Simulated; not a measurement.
# Ga on a two-dimensional sheet of InAs of the honeycomb type: a line through an energy map, part 2 of 2

How does the energy of Ga on a two-dimensional sheet of InAs of the honeycomb type (2 atoms of substrate and one adsorbate in a 1 × 1 cell) vary with position of Ga3 along the long diagonal of the hexagonal surface cell, from above In1, at height of Ga3 above the plane of In1 = 3.19 Å?

DFT PBE+D3(BJ), scalar-relativistic, plane waves, PAW. The steps go on from the part before.

**9. Grid point (5.01 Å, 3.19 Å)**

Contents of input.yaml:

```yaml
crystal:
  lattice:
    - [4.3353547912, 0.0, 0.0]
    - [-2.1676773956, 3.7545273836, 0.0]
    - [0.0, 0.0, 17.6695326066]
  atoms:
    - { symbol: In, position: [0.3333333333, 0.6666666667, 0.2642702957] }
    - { symbol: As, position: [0.6666666667, 0.3333333333, 0.2263783706] }
    - { symbol: Ga, position: [1.0, 0.0, 0.4448070462], spin: 1.0 }
basis:
  ecutwfc: 420
kpoints:
  mp_grid: { grid: [6, 6, 1] }
hamiltonian:
  xc: pbe
  pseudopotentials: { kind: paw, paw: { folder: soft_1 } }
  dispersion: d3bj
scf:
  occupations: { method: gaussian, width: 0.05 }
output:
  forces: true
  eigenvalues: true
  populations: true
magnetization:
  spin_polarized: true
efield:
  axis: 3
  dipole_correction: true
  ramp_width: 0.04
```

Started as:

```sh
$ dft run input.yaml --threads 1 --pin off --max-ram 3072MiB --backend cpu --events-out ev --progress --plain --runs-dir out
```

The program printed (excerpt; [...] marks lines left out):

```text
[...]
WARN: the starting moments were not kept: the SCF closed with an absolute magnetisation of 7.7e-6 μB, where they sum to 1 μB in size (1 site). That is at most 0.1 of that sum. Measured as dr2_m measures the in/out step, that magnetisation stands 3.1e-12 eV from none, at or under the [...]
this state was not tested for a lower state beside it, because the mixer in use, unlike msr1, does not test its closes by its own steps (another_mixer; see scf.mixing.algorithm and scf.lower_state_search)
SCF converged after 17 iterations
Magnetization: 0.0000 μB (20.5000 up, 20.5000 down)
Absolute magnetization: 0.0000 μB (∫|ρ↑−ρ↓|, with the PAW one-centre terms)
Spin contamination: 0.0000 ħ² per cell (⟨S²⟩ above its minimum at these occupations)
Per-site moments (μB) at R_I (Å): [(7.291886016279485e-9, 1.0687949268159305), (1.8278307984619422e-8, 1.0687949268159305), (3.2032290535803073e-6, 1.6725946918576122)]
Free energy (F): -14235.962432 eV
[...]
E sigma→0 (E₀):  -14235.961009 eV
Entropy (-TS):   -0.002846 eV (-0.949 meV/atom)
Fermi energy:    -0.504218 eV
Dipole field:    D = 0.097510 V/Å  (p = 0.154987 e·Å, saw-weighted, corrected)
Work function:   Φ+ = 2.9119 eV   Φ− = 4.6349 eV
Levels:          The Fermi level and band energies are counted from a zero that moves with the ramp; work functions are not
[...]
--- Forces (eV/Å), atoms counted from 1 ---
  atom   1  In     0.00000000    -0.00000000     0.55019652
  atom   2  As    -0.00000000     0.00000000    -0.03196555
  atom   3  Ga    -0.00000000    -0.00000000    -0.51823616
[...]
--- Band table (eV; the first three rows and the last of 14) ---
  k-point 0 ↑: bands = ["-35.7852", "-35.7852", "-35.7653", "-35.7653", "-35.7639", "-16.3236", "-16.2975", "-16.2975", "-16.2347", "-16.2347", "-15.2949", "-15.2176", "-15.2176", "-15.1269", "-15.1269", "-11.7324", "-6.7404", "-3.6148", "-1.3235", "-1.3235", "-0.4944", "-0.0800", [...]
--- Löwdin populations: 3 sites ---
  site symbol       q [e]    m [muB]
     0     In     12.7869     0.0000
     1     As     15.2153     0.0000
     2     Ga     12.9356     0.0000
  spilling = 0.001518 (of n_electrons = 41.000000)
```

Wall time 18 s (1 thread of Arm Neoverse V2, shared host); peak memory 0.48 GiB.

This gives work function 2.91 eV (top face), 4.63 eV (bottom face); dipole along +c 0.155 e·Å per cell.

**10. Point (5.84 Å, 3.19 Å)**

Changes to input.yaml since step 9:

```diff
@@ -8,3 +8,3 @@
     - { symbol: As, position: [0.6666666667, 0.3333333333, 0.2263783706] }
-    - { symbol: Ga, position: [1.0, 0.0, 0.4448070462], spin: 1.0 }
+    - { symbol: Ga, position: [1.1111111111, -0.1111111111, 0.4448070462], spin: 1.0 }
 basis:
```

Started as:

```sh
$ dft run input.yaml --threads 1 --pin off --max-ram 3072MiB --backend cpu --events-out ev --progress --plain --runs-dir out
```

The program printed (excerpt; [...] marks lines left out):

```text
Warning: RAYON_NUM_THREADS=1 ignored (pool sized by the plan → 1); use --threads N
[...]
Pseudopotentials: kind: paw
Pseudopotential: In, paw, valence charge 13, recommended cutoff 420 eV (normal), <dir>
Pseudopotential: As, paw, valence charge 15, recommended cutoff 420 eV (normal), <dir>
Pseudopotential: Ga, paw, valence charge 13, recommended cutoff 420 eV (normal), <dir>
Functional definition: PBE
[...]
Crystal: 3 atoms, lattice volume = 287.611 Å³
Basis set: ecut = 420 eV, 5633 PW (Γ), exchange–correlation on 60×60×240 points (8 copies of the dense FFT grid, shifted against one another)
Bands: 26, of which v1, the nominal top of the filled ones, is band 21 counted from 1 (20 counted from 0)
Symmetry: 2 space group operations
k-points: 13 of 36 (time reversal used)
[...]
Starting moments: Σ|m| = 1 μB on 1 of 3 sites
[...]
WARN: the starting moments were not kept: the SCF closed with an absolute magnetisation of 1.3e-4 μB, where they sum to 1 μB in size (1 site). That is at most 0.1 of that sum. Measured as dr2_m measures the in/out step, that magnetisation stands 1.0e-9 eV from none, at or under the [...]
Spin contamination: 0.0000 ħ² per cell (⟨S²⟩ above its minimum at these occupations)
Per-site moments (μB) at R_I (Å): [(8.472324837946447e-7, 1.0687949267162615), (6.839157091742244e-6, 1.0687949267162615), (5.4064090813402516e-5, 1.4850337477754758)]
Free energy (F): -14235.960584 eV
[...]
E sigma→0 (E₀):  -14235.958852 eV
Entropy (-TS):   -0.003464 eV (-1.155 meV/atom)
Fermi energy:    -0.563180 eV
Dipole field:    D = 0.089742 V/Å  (p = 0.142639 e·Å, saw-weighted, corrected)
Work function:   Φ+ = 3.0450 eV   Φ− = 4.6307 eV
Levels:          The Fermi level and band energies are counted from a zero that moves with the ramp; work functions are not
[...]
--- Forces (eV/Å), atoms counted from 1 ---
  atom   1  In     0.06777807    -0.03913169     0.53164907
  atom   2  As    -0.05015944     0.02895957    -0.02012339
  atom   3  Ga    -0.01762575     0.01017623    -0.51153671
[...]
--- Band table (eV; the first three rows and the last of 26) ---
[... band rows left out ...]
[...]
--- Löwdin populations: 3 sites ---
  site symbol       q [e]    m [muB]
     0     In     12.7850     0.0000
     1     As     15.2088     0.0000
     2     Ga     12.9436     0.0001
  spilling = 0.001528 (of n_electrons = 41.000000)
```

Wall time 39 s (1 thread of Arm Neoverse V2, shared host); peak memory 0.52 GiB.

From the log: work function 3.04 eV (top face), 4.63 eV (bottom face); dipole along +c 0.143 e·Å per cell.

**11. Grid point (6.67 Å, 3.19 Å)**

Changes to input.yaml since step 10:

```diff
@@ -8,3 +8,3 @@
     - { symbol: As, position: [0.6666666667, 0.3333333333, 0.2263783706] }
-    - { symbol: Ga, position: [1.1111111111, -0.1111111111, 0.4448070462], spin: 1.0 }
+    - { symbol: Ga, position: [1.2222222222, -0.2222222222, 0.4448070462], spin: 1.0 }
 basis:
```

Started as:

```sh
$ dft run input.yaml --threads 1 --pin off --max-ram 3072MiB --backend cpu --events-out ev --progress --plain --runs-dir out
```

The program printed (excerpt; [...] marks lines left out):

```text
[...]
WARN: the starting moments were not kept: the SCF closed with an absolute magnetisation of 2.2e-4 μB, where they sum to 1 μB in size (1 site). That is at most 0.1 of that sum. Measured as dr2_m measures the in/out step, that magnetisation stands 2.6e-9 eV from none, at or under the [...]
SCF converged after 22 iterations
Magnetization: 0.0002 μB (20.5001 up, 20.4999 down)
Absolute magnetization: 0.0002 μB (∫|ρ↑−ρ↓|, with the PAW one-centre terms)
Spin contamination: 0.0000 ħ² per cell (⟨S²⟩ above its minimum at these occupations)
Per-site moments (μB) at R_I (Å): [(1.0427857857982246e-6, 1.0687949267162615), (4.913426970694586e-6, 1.0687949267162615), (7.890730500735522e-5, 1.360138437601584)]
Free energy (F): -14235.913827 eV
[...]
E sigma→0 (E₀):  -14235.912170 eV
Entropy (-TS):   -0.003313 eV (-1.104 meV/atom)
Fermi energy:    -0.643225 eV
Dipole field:    D = 0.075516 V/Å  (p = 0.120028 e·Å, saw-weighted, corrected)
Work function:   Φ+ = 3.2747 eV   Φ− = 4.6091 eV
Levels:          The Fermi level and band energies are counted from a zero that moves with the ramp; work functions are not
[...]
--- Forces (eV/Å), atoms counted from 1 ---
  atom   1  In     0.10400540    -0.06004755     0.36181871
  atom   2  As    -0.03113552     0.01797610     0.05470300
  atom   3  Ga    -0.07287001     0.04207152    -0.41653244
[...]
--- Band table (eV; the first three rows and the last of 26) ---
  k-point 0 ↑: bands = ["-35.9643", "-35.9637", "-35.9573", "-35.9549", "-35.9529", "-16.2769", "-16.2651", "-16.2462", "-16.2078", "-16.2049", "-15.3704", "-15.2950", "-15.2937", "-15.2015", "-15.2001", "-11.8806", "-6.8005", "-3.7369", "-1.4697", "-1.4566", "-0.6698", "-0.0413", [...]
--- Löwdin populations: 3 sites ---
  site symbol       q [e]    m [muB]
     0     In     12.7963     0.0000
     1     As     15.1836     0.0000
     2     Ga     12.9564     0.0002
  spilling = 0.001554 (of n_electrons = 41.000000)
```

Wall time 39 s (1 thread of Arm Neoverse V2, shared host); peak memory 0.52 GiB.

This gives work function 3.27 eV (top face), 4.61 eV (bottom face); dipole along +c 0.120 e·Å per cell.

**12. What came out**

This closing draws on all 2 parts.

| position of Ga3 along the long diagonal of the hexagonal surface cell, from above In1 (Å) | step | energy (eV) | slope (eV per Å) | magnetic moment (μB per cell) | work function of the top face (eV) | dipole moment (e·Å) |
| --- | --- | --- | --- | --- | --- | --- |
| 0.00 | 3 | 0.30 | 0.00 | 0.09 | 3.38 | 0.103 |
| 0.83 | 4 | 0.21 | −0.20 | 0.00 | 3.23 | 0.124 |
| 1.67 | 5 | 0.06 | −0.13 | 0.00 | 3.12 | 0.131 |
| 2.50 | 6 | 0.00 | 0.00 | 0.00 | 3.09 | 0.133 |
| 3.34 | 7 | 0.06 | 0.13 | 0.00 | 3.10 | 0.133 |
| 4.17 | 8 | 0.17 | 0.11 | 0.22 | 2.97 | 0.146 |
| 5.01 | 9 | 0.21 | 0.00 | 0.00 | 2.91 | 0.155 |
| 5.84 | 10 | 0.21 | 0.02 | 0.00 | 3.04 | 0.143 |
| 6.67 | 11 | 0.26 | 0.08 | 0.00 | 3.27 | 0.120 |

Energies count from the lowest point of the line. Slopes come from the forces (and the stress, where the cell changes), not from differences of energies.

The lowest point computed on the line is at 2.50 Å. The highest point computed, at 0.00 Å, lies 0.30 eV above the lowest. This is one cut through a surface in two coordinates; the map's lowest point lies off it. The host is rigid and the atom is kept to this plane, so wells and barriers of the map are not those of diffusion.
